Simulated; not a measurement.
# LiZr3N2: one candidate of a structure search, part 3 of 4

Aim: relax a trial structure of LiZr3N2 and see where it ends.

DFT PBE, scalar-relativistic, plane waves, PAW.

### 5 Final relaxation

The end of the coarse run is made exact in the group found at a tolerance of 0.06 Å and reduced to its primitive cell.

The input, input.yaml:

```yaml
crystal:
  lattice:
    - [3.4658669065, 0.0, 0.0]
    - [0.0, 3.4658669065, 0.0]
    - [0.0, 0.0, 9.331971873]
  atoms:
    - { symbol: Li, position: [0.0, 0.0, 0.5] }
    - { symbol: Zr, position: [0.5, 0.5, 0.5], spin: 0.32 }
    - { symbol: Zr, position: [0.5, 0.5, 0.2017066531] }
    - { symbol: Zr, position: [0.5, 0.5, 0.7982933469] }
    - { symbol: "N", position: [0.0, 0.0, 0.0] }
    - { symbol: "N", position: [0.5, 0.5, 0.0] }
basis:
  ecutwfc: 420
kpoints:
  mp_grid: { grid: [12, 12, 4] }
hamiltonian:
  xc: pbe
scf:
  occupations: { method: gaussian, width: 0.1 }
output:
  forces: true
  stress: true
  eigenvalues: true
  populations: true
  write_density: true
  write_potential: true
  elf: true
  volumetric_format: npy
magnetization:
  spin_polarized: true
relax:
  adjacent_minimum: "off"
  f_tol: 0.01
  max_steps: 80
  cell: { stress_tol: 0.05 }
```

Run with:

```console
$ dft run input.yaml --threads 1 --pin off --max-ram 2560MiB --backend cpu --events-out ev --progress --plain --runs-dir out
```

The log of the run:

```text
Warning: RAYON_NUM_THREADS=1 ignored (pool sized by the plan → 1); use --threads N
Engine: dft, x86_64-unknown-linux-gnu
Pseudopotentials: kind: paw
Pseudopotential: Li, paw, valence charge 3, recommended cutoff 420 eV (normal), Li.paw
Pseudopotential: Zr, paw, valence charge 12, recommended cutoff 420 eV (normal), Zr.paw
Pseudopotential: N, paw, valence charge 5, recommended cutoff 420 eV (normal), N.paw
Functional definition: PBE
  parameter kappa = 0.804
  parameter beta = 0.06672455060314922
  exchange = pbe_x(kappa = kappa, mu = beta*pi^2/3)
  correlation = pbe_c(beta = beta)
Crystal: 6 atoms, lattice volume = 112.098 Å³
Basis set: ecut = 420 eV, 2171 PW (Γ), exchange–correlation on 48×48×128 points (8 copies of the dense FFT grid, shifted against one another)
Bands: 31, of which v1, the nominal top of the filled ones, is band 25 counted from 1 (24 counted from 0)
Symmetry: 16 space group operations
Space group: P4/mmm (ITA 123), of the structure as read, at distance tolerance 4.8e-5 Å
Magnetic group: BNS 123.339 (UNI 999), of the structure as read, at distance tolerance 4.8e-5 Å
k-points: 84 of 576
Non-local potential: Li, projectors of the file, l = 0: 3, l = 1: 2, l = 2: 1
Non-local potential: Zr, projectors of the file, l = 0: 3, l = 1: 2, l = 2: 2, l = 3: 2
Non-local potential: N, projectors of the file, l = 0: 2, l = 1: 2, l = 2: 1
PAW form: soft (Blöchl's): semilocal exchange-correlation on the pseudo side does not see the compensation charge
PAW one-centre angular grid: Li, 110 points (default); XC on 64 Gauss nodes
PAW one-centre angular grid: Zr, 590 points (default); XC on 64 Gauss nodes
PAW one-centre angular grid: N, 110 points (default); XC on 64 Gauss nodes
Initial density: superposition of atomic densities (chi_scale 0.1, normalization cell, long waves of neutral atoms (reshape's long-wave potential 3.05 eV rms, cloud 2.46 Å wide))
Starting moments: Σ|m| = 0.32 μB on 1 of 6 sites
Initial wavefunctions: pseudopotential atomic-orbital guess
Functional: x = pbe(κ = 0.804, μ = 0.2195149727645171), c = pbe(β = 0.06672455060314922)
SCF iter   1: F=—  HF=-13528.612814 eV  |F-HF|=—  |Δ(HF+E_count)|=         —  Δρ=8.40e-2 (↑8.27e-2 ↓8.40e-2)  dr2=2.01e2  dr2_m=3.60e-3  M=0.180 μB ∫|m|=0.214 μB  β_m=0.30  ethr=3.10e-3  ⟨swp⟩=6.3  Hψ=22926  notcnv=0
Mixer restart at iter 1: flushing history
preconditioner: auto → Kerker (q_TF=auto, 2.377 Å⁻¹)  [metal: Δε(μ)=0.005 eV  Ē_g=5.208 eV  σ=0.100 eV  W_gap=0.03  n_scr=26 (ndim 8)  ℏωp=16.8 eV  f_vac=0.000  D(μ)=4.35/eV (n_scr^D=30)]
spin=Collinear: Kerker preconditioning applied to the charge; magnetization (m = ρ↑ − ρ↓) channel mixes plain (no charge-response kernel on spin).
SCF iter   2: F=—  HF=-13520.838105 eV  |F-HF|=—  |Δ(HF+E_count)|=    7.77e0  Δρ=4.04e-2 (↑3.94e-2 ↓4.04e-2)  dr2=8.07e1  dr2_m=1.97e-3  M=0.195 μB ∫|m|=0.221 μB  β_m=0.42  ethr=3.10e-3  ⟨swp⟩=3.7  Hψ=10963  notcnv=0  defer=213
SCF iter   3: F=—  HF=-13516.781206 eV  |F-HF|=—  |Δ(HF+E_count)|=    4.06e0  Δρ=2.98e-2 (↑2.97e-2 ↓2.98e-2)  dr2=5.82e0  dr2_m=7.98e-4  M=0.295 μB ∫|m|=0.305 μB  β_m=0.58  ethr=3.10e-3  ⟨swp⟩=3.9  Hψ=11095  notcnv=0  defer=215
SCF iter   4: F=—  HF=-13517.654406 eV  |F-HF|=—  |Δ(HF+E_count)|=   8.73e-1  Δρ=3.47e-2 (↑3.44e-2 ↓3.47e-2)  dr2=2.15e1  dr2_m=3.47e-4  M=0.328 μB ∫|m|=0.331 μB  β_m=0.51  ethr=3.10e-3  ⟨swp⟩=3.5  Hψ=10837  notcnv=0  defer=148  recentre
SCF iter   5: F=—  HF=-13516.723495 eV  |F-HF|=—  |Δ(HF+E_count)|=   9.31e-1  Δρ=2.29e-2 (↑2.27e-2 ↓2.29e-2)  dr2=2.81e0  dr2_m=4.26e-4  M=0.325 μB ∫|m|=0.334 μB  β_m=0.62  ethr=3.10e-3  ⟨swp⟩=3.4  Hψ=11457  notcnv=0  defer=147
SCF iter   6: F=—  HF=-13516.528867 eV  |F-HF|=—  |Δ(HF+E_count)|=   1.95e-1  Δρ=7.60e-3 (↑7.44e-3 ↓7.60e-3)  dr2=3.57e-1  dr2_m=1.98e-4  M=0.361 μB ∫|m|=0.369 μB  β_m=0.78  ethr=3.10e-3  ⟨swp⟩=2.1  Hψ=9212  notcnv=0  defer=130
SCF iter   7: F=—  HF=-13516.498374 eV  |F-HF|=—  |Δ(HF+E_count)|=         —  Δρ=6.16e-3 (↑6.16e-3 ↓5.57e-3)  dr2=3.62e-1  dr2_m=1.43e-3  M=0.478 μB ∫|m|=0.491 μB  β_m=0.78  ethr=7.29e-4  ⟨swp⟩=2.5  Hψ=8167  notcnv=0  defer=131
SCF iter   8: F=—  HF=-13516.485999 eV  |F-HF|=—  |Δ(HF+E_count)|=   1.24e-2  Δρ=2.80e-3 (↑2.37e-3 ↓2.80e-3)  dr2=7.72e-2  dr2_m=1.16e-3  M=0.551 μB ∫|m|=0.568 μB  β_m=0.72  ethr=7.29e-4  ⟨swp⟩=2.1  Hψ=6951  notcnv=0  defer=135
SCF iter   9: F=—  HF=-13516.484936 eV  |F-HF|=—  |Δ(HF+E_count)|=   1.06e-3  Δρ=1.34e-3 (↑1.34e-3 ↓1.31e-3)  dr2=1.93e-3  dr2_m=1.55e-3  M=0.628 μB ∫|m|=0.649 μB  β_m=0.38  ethr=1.58e-4  ⟨swp⟩=1.1  Hψ=6036  notcnv=0  defer=123
SCF iter  10: F=—  HF=-13516.487758 eV  |F-HF|=—  |Δ(HF+E_count)|=   2.82e-3  Δρ=1.18e-3 (↑1.18e-3 ↓1.14e-3)  dr2=3.26e-4  dr2_m=1.35e-3  M=0.727 μB ∫|m|=0.754 μB  β_m=0.25  ethr=3.94e-6  ⟨swp⟩=2.1  Hψ=8948  notcnv=0  defer=125
SCF iter  11: F=—  HF=-13516.491723 eV  |F-HF|=—  |Δ(HF+E_count)|=   3.97e-3  Δρ=9.27e-4 (↑9.27e-4 ↓5.97e-4)  dr2=1.23e-3  dr2_m=5.04e-4  M=0.880 μB ∫|m|=0.923 μB  β_m=0.66  ethr=6.66e-7  ⟨swp⟩=3.0  Hψ=10674  notcnv=0  defer=128
SCF iter  12: F=—  HF=-13516.491202 eV  |F-HF|=—  |Δ(HF+E_count)|=   5.21e-4  Δρ=1.35e-3 (↑1.03e-3 ↓1.35e-3)  dr2=9.01e-4  dr2_m=1.43e-3  M=1.054 μB ∫|m|=1.136 μB  β_m=0.83  ethr=6.66e-7  ⟨swp⟩=3.0  Hψ=12557  notcnv=0  defer=136
SCF iter  13: F=—  HF=-13516.492849 eV  |F-HF|=—  |Δ(HF+E_count)|=   1.65e-3  Δρ=1.64e-4 (↑1.64e-4 ↓1.17e-4)  dr2=5.20e-5  dr2_m=1.71e-5  M=0.971 μB ∫|m|=1.038 μB  β_m=0.91  ethr=6.66e-7  ⟨swp⟩=3.0  Hψ=10644  notcnv=0  defer=133
SCF iter  14: F=—  HF=-13516.492893 eV  |F-HF|=—  |Δ(HF+E_count)|=   4.46e-5  Δρ=1.22e-4 (↑1.22e-4 ↓6.36e-5)  dr2=1.97e-5  dr2_m=8.31e-6  M=0.969 μB ∫|m|=1.044 μB  β_m=0.96  ethr=1.06e-7  ⟨swp⟩=2.0  Hψ=8797  notcnv=0  defer=133
SCF iter  15: F=—  HF=-13516.492912 eV  |F-HF|=—  |Δ(HF+E_count)|=   1.84e-5  Δρ=1.04e-4 (↑8.22e-5 ↓1.04e-4)  dr2=1.33e-5  dr2_m=6.50e-6  M=0.977 μB ∫|m|=1.063 μB  β_m=0.92  ethr=4.02e-8  ⟨swp⟩=2.4  Hψ=9242  notcnv=0  defer=134
SCF iter  16: F=—  HF=-13516.492920 eV  |F-HF|=—  |Δ(HF+E_count)|=   8.12e-6  Δρ=4.64e-5 (↑4.64e-5 ↓2.70e-5)  dr2=1.11e-6  dr2_m=1.26e-6  M=0.970 μB ∫|m|=1.062 μB  β_m=0.96  ethr=2.71e-8  ⟨swp⟩=2.1  Hψ=9089  notcnv=0  defer=134
SCF iter  17: F=—  HF=-13516.492921 eV  |F-HF|=—  |Δ(HF+E_count)|=   9.51e-7  Δρ=4.05e-5 (↑3.83e-5 ↓4.05e-5)  dr2=2.36e-7  dr2_m=1.55e-6  M=0.972 μB ∫|m|=1.068 μB  β_m=0.98  ethr=2.26e-9  ⟨swp⟩=2.8  Hψ=9889  notcnv=0  defer=134
SCF iter  18: F=—  HF=-13516.492923 eV  |F-HF|=—  |Δ(HF+E_count)|=   2.52e-6  Δρ=2.10e-5 (↑2.10e-5 ↓1.35e-5)  dr2=5.10e-7  dr2_m=2.50e-7  M=0.969 μB ∫|m|=1.067 μB  β_m=0.98  ethr=4.81e-10  ⟨swp⟩=3.0  Hψ=10411  notcnv=0  defer=134
SCF iter  19: F=—  HF=-13516.492924 eV  |F-HF|=—  |Δ(HF+E_count)|=   5.91e-7  Δρ=9.04e-6 (↑6.50e-6 ↓9.04e-6)  dr2=3.25e-7  dr2_m=3.59e-8  M=0.967 μB ∫|m|=1.068 μB  β_m=0.97  ethr=4.81e-10  ⟨swp⟩=2.7  Hψ=9509  notcnv=0  defer=134
SCF iter  20: F=—  HF=-13516.492924 eV  |F-HF|=—  |Δ(HF+E_count)|=   1.06e-7  Δρ=3.25e-6 (↑2.35e-6 ↓3.25e-6)  dr2=7.05e-9  dr2_m=7.15e-9  M=0.967 μB ∫|m|=1.068 μB  β_m=0.99  ethr=4.81e-10  ⟨swp⟩=2.1  Hψ=7173  notcnv=0  defer=134
SCF iter  21: F=—  HF=-13516.492924 eV  |F-HF|=—  |Δ(HF+E_count)|=   3.07e-8  Δρ=2.01e-6 (↑2.01e-6 ↓1.66e-6)  dr2=8.59e-9  dr2_m=2.23e-9  M=0.967 μB ∫|m|=1.068 μB  β_m=0.99  ethr=1.44e-11  ⟨swp⟩=2.9  Hψ=9634  notcnv=0  defer=134
SCF iter  22: F=—  HF=-13516.492924 eV  |F-HF|=—  |Δ(HF+E_count)|=   1.12e-8  Δρ=9.74e-7 (↑9.74e-7 ↓6.07e-7)  dr2=7.75e-10  dr2_m=5.58e-10  M=0.967 μB ∫|m|=1.069 μB  β_m=1.00  ethr=1.44e-11  ⟨swp⟩=10.3  Hψ=33113  notcnv=0
SCF iter  23: F=-13516.492924 eV  HF=-13516.492924 eV  |F-HF|=6.37e-11  |Δ(HF+E_count)|=   3.27e-9  Δρ=3.47e-7 (↑3.46e-7 ↓3.47e-7)  dr2=2.80e-10  dr2_m=8.41e-11  M=0.967 μB ∫|m|=1.069 μB  ethr=1.58e-12  ⟨swp⟩=6.2  Hψ=24327  notcnv=0
the search or the solves at the SCF's close seem to have found levels that the self-consistency loop had missed (the run counts 1). By its estimate they hold under 1e-12 electrons; where the run keeps them, the occupations were computed again with them
SCF 1 converged in 23 iterations: F = -13516.492924 eV  dr2 = 2.80e-10
relax step   1: F+E_penalty+E_count = -13516.49292419 eV  Δ(F+E_penalty+E_count) = +0.000e0 eV  max|allowed force component| = 1.237e-1 eV/Å  Δτ_max = 0.0000 Å  P = +0.337 GPa  Ω = 112.098 Å³  (23 SCF iters, dr2 threshold 1.00e-7 eV, accepted)
[... from here on, the SCF cycles and remarks between the steps are left out ...]
relax step   2: F+E_penalty+E_count = -13516.49285764 eV  Δ(F+E_penalty+E_count) = +6.655e-5 eV  max|allowed force component| = 1.008e-1 eV/Å  Δτ_max = 0.0264 Å  P = -0.382 GPa  Ω = 113.644 Å³  energy of the carried Pulay correction = -1.670e-3 eV  (12 SCF iters, dr2 threshold 6.00e-7 eV, accepted)
relax step   3: F+E_penalty+E_count = -13516.49662605 eV  Δ(F+E_penalty+E_count) = -3.768e-3 eV  max|allowed force component| = 1.579e-2 eV/Å  Δτ_max = 0.0111 Å  P = +0.006 GPa  Ω = 112.749 Å³  energy of the carried Pulay correction = -7.063e-4 eV  (11 SCF iters, dr2 threshold 6.00e-7 eV, accepted)
relax step   4: F+E_penalty+E_count = -13516.49667189 eV  Δ(F+E_penalty+E_count) = -4.584e-5 eV  max|allowed force component| = 3.778e-3 eV/Å  Δτ_max = 0.0007 Å  P = +0.004 GPa  Ω = 112.717 Å³  energy of the carried Pulay correction = -6.720e-4 eV  (9 SCF iters, dr2 threshold 1.56e-8 eV, accepted)
relax step   5: F+E_penalty+E_count = -13516.49757310 eV  Δ(F+E_penalty+E_count) = -9.012e-4 eV  max|allowed force component| = 4.066e-3 eV/Å  Δτ_max = 0.0000 Å  P = +0.016 GPa  Ω = 112.717 Å³  stress off target by 8.21e-2 GPa  SCF on the basis re-selected at this cell (its energy is not comparable with the rows above)  (8 SCF iters)
relax step   6: F+E_penalty+E_count = -13516.49757699 eV  Δ(F+E_penalty+E_count) = -3.882e-6 eV  max|allowed force component| = 2.339e-4 eV/Å  Δτ_max = 0.0002 Å  P = -0.002 GPa  Ω = 112.717 Å³  energy of the carried Pulay correction = -9.768e-6 eV  (9 SCF iters, dr2 threshold 1.68e-8 eV, accepted)
relax step   7: F+E_penalty+E_count = -13516.49757615 eV  Δ(F+E_penalty+E_count) = +8.396e-7 eV  max|allowed force component| = 2.124e-4 eV/Å  Δτ_max = 0.0000 Å  P = -0.002 GPa  Ω = 112.717 Å³  stress off target by 1.24e-2 GPa  SCF on the basis re-selected at this cell (its energy is not comparable with the rows above)  (9 SCF iters)
basis re-selected at this cell: Δ(F+E_penalty+E_count) = +8.396e-7 eV, ΔP = +0.000 GPa vs the last step (what re-selecting the basis moved, of the pressure what is left beyond the Pulay correction that the steps carried, after the strain that the cell walked since its last selection, with what the two solves' SCF thresholds leave and, on support functions, any second-order correction that the steps lacked; it is no measure of the basis error at this ecutwfc). This SCF's stress stands 1.24e-2 GPa from its target on what of the cell is left free (relax.cell.stress_tol is 5.00e-2 GPa) and its largest allowed force component is 2.12e-4 eV/Å (relax.f_tol is 1.00e-2 eV/Å): within both
SCF converged after 9 iterations
Magnetization: 0.9574 μB (24.9787 up, 24.0213 down)
Absolute magnetization: 1.0601 μB (∫|ρ↑−ρ↓|, with the PAW one-centre terms)
Spin contamination: 0.0808 ħ² per cell (⟨S²⟩ above its minimum at these occupations)
Per-site moments (μB) at R_I (Å): [(0.07266737843237839, 1.0096269200890937), (0.36098752831754743, 1.0096269200890937), (0.024475466873252173, 0.7765813035911492), (0.02447546687325223, 0.7765813035911491), (-0.03260594565836358, 1.0096269200890937), (-0.0038336063761838456, 0.7765813035911491)]
Free energy (F): -13516.497576 eV
Harris-Foulkes:  -13516.497576 eV  (|F-HF|=7.28e-12)
Internal energy: -13516.468609 eV  (E = F + TS)
E sigma→0 (E₀):  -13516.483092 eV
Entropy (-TS):   -0.028968 eV (-4.828 meV/atom)
Fermi energy:    9.372070 eV
--- Per-component energies (eV) ---
  E_band       = -507.986148
  E_kinetic    = 1266.897571
  E_local      = -2935.325658  (includes V_loc(G=0)·N_el)
  E_nonlocal   = 304.131611
  E_hartree    = 938.319030
  E_xc         = -609.201130
  E_vxc        = -730.331999  (∫ρ·V_xc dr)
  E_paw        = -9135.997997  (= ΣΔE_a)
  E_vpaw       = -289.995983  (= ΣTr[D̂ρ^β])
  E_aug_tail   = 0.000257  (compensation charges beyond the density's cutoff)
  E_ewald      = -3345.292293
  E_smearing   = -0.028968  (= −TS)
  E_closure    = 0.000000  (closes the sum)
  Σ components = -13516.497576   (vs F -13516.497576, Δ=0.00e0)
--- Forces (eV/Å), atoms counted from 1 ---
  atom   1  Li    -0.00000000    -0.00000000     0.00000000
  atom   2  Zr     0.00000000     0.00000000     0.00000000
  atom   3  Zr     0.00000000     0.00000000     0.00021238
  atom   4  Zr     0.00000000     0.00000000    -0.00021238
  atom   5  N     -0.00000000    -0.00000000     0.00000000
  atom   6  N      0.00000000     0.00000000     0.00000000
  max |Σ_I F_I| component: 2.71e-20 eV/Å
--- Stress (GPa, compression-positive) ---
       -0.008858       0.000000       0.000000
        0.000000      -0.008858       0.000000
        0.000000       0.000000       0.012409
  P = ⅓ Tr σ = -0.0018 GPa (-0.018 kbar)
--- Band table (eV; the first three rows and the last of 168) ---
  k-point 0 ↑: bands = ["-39.8488", "-39.8308", "-39.4970", "-36.7005", "-18.4837", "-18.3165", "-17.7437", "-17.7437", "-17.7202", "-17.7202", "-17.4549", "-17.4549", "-17.3885", "-5.0977", "-1.8405", "5.0296", "5.3609", "5.7627", "5.7627", "5.9416", "8.0571", "8.3527", "8.6517", "8.6561", "8.9484", "9.1333", "10.1838", "10.1838", "10.3017", "10.3017", "11.8440"]
[... 3 lines left out ...]
--- Relaxed structure (5 steps of the walk, 5 accepted, 2 SCFs on fresh bases) ---
  F+E_penalty+E_count = -13516.49757615 eV   max|allowed force component| = 2.124e-4 eV/Å   (the final SCF, on the basis selected at the relaxed cell)
  cell:  # Å, volume = 112.7167 Å³
    - [3.4614014141259957, -3.4609339758396745e-35, 0.0]
    - [-3.4609339758396745e-35, 3.4614014141259957, 0.0]
    - [0.0, 0.0, 9.407718273645497]
  atoms:
    - { symbol: Li, position: [-1.4776773341188224e-35, 8.510168801942875e-37, 0.5] }
    - { symbol: Zr, position: [0.5, 0.5, 0.5] }
    - { symbol: Zr, position: [0.5, 0.5, 0.2001145535270831] }
    - { symbol: Zr, position: [0.5, 0.5, 0.7998854464729169] }
    - { symbol: N, position: [-1.5529715542728436e-35, -8.346239944250185e-37, 0.0] }
    - { symbol: N, position: [0.5, 0.5, 0.0] }
--- Löwdin populations: 6 sites ---
  site symbol       q [e]    m [muB]
     0     Li      2.6700     0.0170
     1     Zr     12.3326     0.7849
     2     Zr     11.4404     0.0726
     3     Zr     11.4404     0.0726
     4      N      5.5187    -0.0327
     5      N      5.2360     0.0045
  spilling = 0.007387 (of n_electrons = 49.000000)
```

Wall time 12 min (1 thread of Intel Xeon at 2.50GHz (Skylake/Cascade Lake), shared host); peak memory 0.75 GiB.

The steps of the relaxation:

| step | E - E(step 1) (eV/cell) | largest force component (eV/Å) | pressure (GPa) | volume (Å³) |
| --- | --- | --- | --- | --- |
| 1 | 0.0000 | 0.1237 | 0.34 | 112.10 |
| 2 | 0.0001 | 0.1008 | -0.38 | 113.64 |
| 3 | -0.0037 | 0.0158 | 0.01 | 112.75 |
| 4 | -0.0037 | 0.0038 | 0.00 | 112.72 |
| 5 | -0.0046 | 0.0041 | 0.02 | 112.72 |
| 6 | -0.0047 | 0.0002 | 0.00 | 112.72 |
| 7 | -0.0047 | 0.0002 | 0.00 | 112.72 |

Step 1 is the start. Steps 5, 7 each repeat the geometry before them on a plane-wave basis chosen anew, so the energy can jump there without any move.

|  | before | after | change |
| --- | --- | --- | --- |
| a (Å) | 3.466 | 3.461 | -0.1 % |
| b (Å) | 3.466 | 3.461 | -0.1 % |
| c (Å) | 9.332 | 9.408 | +0.8 % |
| volume (Å³/atom) | 18.68 | 18.79 | +0.6 % |
| shortest distance (Å) | 1.882 | 1.883 | 0.0 % |
| space group (0.01 Å) | P4/mmm | P4/mmm | same |

Forces and stress were held to the start's 16 operations: a distortion of lower symmetry was not tested.

Site by site:

```tsv
atom	moment in the atom's sphere (μB)	Löwdin electrons
Li1	0.07	2.67
Zr2	0.36	12.33
Zr3	0.02	11.44
Zr4	0.02	11.44
N5	-0.03	5.52
N6	0.00	5.24
```

The Löwdin counts miss 0.36 of the 49 electrons, which the atomic orbitals do not span, so they are no charges.

Density in a lattice plane of the grid's cell (edges 3.46 and 9.41 Å, at 0.500 of the third edge), which holds Zr and N.

Ten even steps from '0' (0.06 e/Å³) to '9' (4.11 e/Å³):
```
00037300
00013100
00168610
00297920
00169610
00012100
00000000
00012100
00169610
00396930
00169610
00012100
00000000
00012100
00169610
00297920
00168610
00013100
00037300
00168610
```
Columns run along the first of these edges and rows up along the second, over one cell in 8 and 20 even steps from the bottom left corner. Atoms in the plane (fractional): Zr at (0.50, 0.50), Zr at (0.50, 0.20), Zr at (0.50, 0.80), N at (0.50, 0.00).

ELF in the same plane.

Values, 12 rows by 6 columns:
```
0.07 0.12 0.42 0.60 0.42 0.12
0.24 0.18 0.83 0.44 0.83 0.18
0.54 0.19 0.77 0.79 0.77 0.19
0.74 0.47 0.17 0.16 0.17 0.47
0.64 0.25 0.42 0.76 0.42 0.25
0.58 0.27 0.81 0.00 0.81 0.27
0.64 0.25 0.42 0.76 0.42 0.25
0.74 0.47 0.17 0.16 0.17 0.47
0.54 0.19 0.77 0.79 0.77 0.19
0.24 0.18 0.83 0.44 0.83 0.18
0.07 0.12 0.42 0.60 0.42 0.12
0.03 0.28 0.77 0.01 0.77 0.28
```
Columns run along the first of these edges and rows up along the second, over one cell in 6 and 12 even steps from the bottom left corner. Atoms in the plane (fractional): Zr at (0.50, 0.50), Zr at (0.50, 0.20), Zr at (0.50, 0.80), N at (0.50, 0.00).

Both are smooth fields of the valence electrons: close to the nuclei they are not physical.

Spin density (up less down) in a lattice plane of the grid's cell (edges 3.46 and 9.41 Å, at 0.500 of the third edge), which holds Zr and N.

Ten even steps from '0' (0.00 e/Å³) to '9' (0.21 e/Å³):
```
00000000
00000000
00001000
00000000
00000000
00011100
00134310
00149410
00027200
11343431
00027200
00149410
00134310
00011100
00000000
00000000
00001000
00000000
00000000
00000000
```
Columns run along the first of these edges and rows up along the second, over one cell in 8 and 20 even steps from the bottom left corner. Atoms in the plane (fractional): Zr at (0.50, 0.50), Zr at (0.50, 0.20), Zr at (0.50, 0.80), N at (0.50, 0.00).

Maxima of ELF outside the ion cores: 0.87 beside N, off the lines to its neighbours, 0.6 Å from N; 0.85 in the shell around N, 0.6 Å from N; 0.74 between the atoms, 2.1 Å from Zr.

(Part 3 of 4 ends here.)
